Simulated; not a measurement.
Born–Oppenheimer molecular dynamics of a periodic cell of 25 atoms, K3Pb2S4O16 (host K2PbS2O8, host structure R-3m, one K atom removed), cell charge -1. It goes on from the last frame of an earlier run, with new velocities.

Theory: DFT PBE-D3(BJ), scalar-relativistic, plane waves, PAW. Settings: cutoff 420 eV, k mesh 2x2x2, fermi-dirac smearing 0.05 eV, no spin polarisation.

```yaml
ensemble: NVE (velocity Verlet)
time_step: 1.5 fs
steps_asked: 110
starting_velocities_drawn_for: 800 K
seed: 682123
```

First frame:

```xyz
25
Lattice="-2.7930 -1.6125 14.0088 2.7930 -1.6125 14.0088 0.0000 3.2250 14.0088" Properties=species:S:1:pos:R:3
K -0.097 0.038 16.520
K -0.134 0.061 4.084
Pb 0.113 -0.045 -0.163
S 0.239 -0.011 12.852
S -0.261 0.122 8.360
O 0.001 0.470 14.188
O -0.507 0.189 6.879
O -1.030 -1.035 12.551
O 0.195 1.276 11.975
O 1.469 -0.868 12.311
O -1.772 -0.815 22.785
O 1.235 -0.805 23.253
O -0.214 1.772 22.984
K 0.070 -0.160 38.261
Pb 0.079 0.077 20.997
S -0.088 -0.017 33.648
S -0.115 -0.144 29.514
O -0.358 0.391 35.141
O -0.131 -0.478 27.914
O 1.414 0.763 19.135
O -0.018 -1.883 18.704
O -1.480 0.860 19.399
O 0.999 0.862 29.871
O -1.398 0.599 30.066
O -0.044 -1.463 30.450
```

Problem. What does the run give?

Solution. The run went to its last step.

```
steps done                                               : 110
time covered                                             : 165 fs
mean temperature over the second half                    : 1313 K
spread of the potential energy over the second half      : 23.9 meV per atom
mean potential energy of the second half above the start : -64.6 meV per atom
```

The conserved energy stayed within 2.1 meV per atom of its start (net change -0.68 meV per atom), so the integration is sound. The system heated up, since it started high on the potential surface and ran downhill. A run of 0.17 ps of so small a system gives no equilibrium averages. Limits of this set-up: coarse k mesh, charged cell in a uniform background, uncorrected.

Problem. What happens to the structure?

Solution. Mean squared displacements from the first frame to the last, about the centre of mass: K 0.31 Å², Pb 0.19 Å², S 0.18 Å², O 0.46 Å². This is one draw of velocities; another would differ in detail.

Problem. How do temperature and energy run in time?

Solution. 
```csv
time (fs),T (K),potential energy less start (eV),conserved less start (meV/atom)
0.0,800,0.000,0.00
13.5,1431,-1.990,-1.27
27.0,1662,-2.711,-1.50
40.5,1184,-1.205,-0.55
54.0,1341,-1.698,-0.77
67.5,1315,-1.612,-0.61
81.0,1648,-2.668,-1.48
94.5,1532,-2.315,-1.75
108.0,1096,-0.928,-0.42
121.5,1539,-2.336,-1.79
135.0,1324,-1.642,-0.67
148.5,879,-0.248,-0.15
162.0,1176,-1.182,-0.64
```

The run took 14 min on 2 threads of Arm Neoverse V2 (shared host), peak memory 1.1 GiB.
